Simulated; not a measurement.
# SrVO3: the cost of one run

Computed with an electronic-structure code (DFT r²SCAN, scalar-relativistic, plane waves, PAW (the target; the first runs use scalar-relativistic PBE), unless a step's input says otherwise).

## Step 1: The structure to begin with

It takes space group Pm-3m (No. 221, cubic). The conventional cell has a = 3.841 Å, b = 3.841 Å, c = 3.841 Å, α = 90.00°, β = 90.00°, γ = 90.00°. Around Sr (site symmetry m-3m) lie 12 O at 2.72 Å. Around V (site symmetry m-3m) lie 6 O at 1.92 Å. O (site symmetry 4/mmm) has 2 V at 1.92 Å and 4 Sr at 2.72 Å as nearest neighbours.

Structure file:

```xyz
5
Lattice="3.8409 0.0000 0.0000 0.0000 3.8409 0.0000 0.0000 0.0000 3.8409" Properties=species:S:1:pos:R:3 pbc="T T T"
Sr    1.9204    1.9204    1.9204
V     0.0000    0.0000    0.0000
O     1.9204    0.0000    0.0000
O     0.0000    1.9204    0.0000
O     0.0000    0.0000    1.9204
```

Starting moments: V 1.00 μB.

## Step 2: The first run (PBE, 6×6×6 mesh)

File input.yaml:

```yaml
crystal:
  lattice:
    - [3.8409, 0.0, 0.0]
    - [0.0, 3.8409, 0.0]
    - [0.0, 0.0, 3.8409]
  atoms:
    - { symbol: Sr, position: [0.5, 0.5, 0.5] }
    - { symbol: V, position: [0.0, 0.0, 0.0], spin: 1.0 }
    - { symbol: O, position: [0.5, 0.0, 0.0] }
    - { symbol: O, position: [0.0, 0.5, 0.0] }
    - { symbol: O, position: [0.0, 0.0, 0.5] }
basis:
  ecutwfc: 420
  ecutrho_ratio: 4
kpoints:
  mp_grid: { grid: [6, 6, 6] }
hamiltonian:
  xc: pbe
scf:
  occupations: { method: gaussian, width: 0.05 }
output:
  forces: true
  stress: true
  eigenvalues: true
  populations: true
magnetization:
  spin_polarized: true
```

Started as:

```bash
$ dft run input.yaml --threads 4 --pin off --max-ram 10240MiB --backend cpu --events-out ev --progress --plain --runs-dir out
```

**Question.** How long does this run take on 4 threads of Arm Neoverse V2, shared host, and how much memory does it need?

About 1.6 s, with a peak of 0.37 GiB.
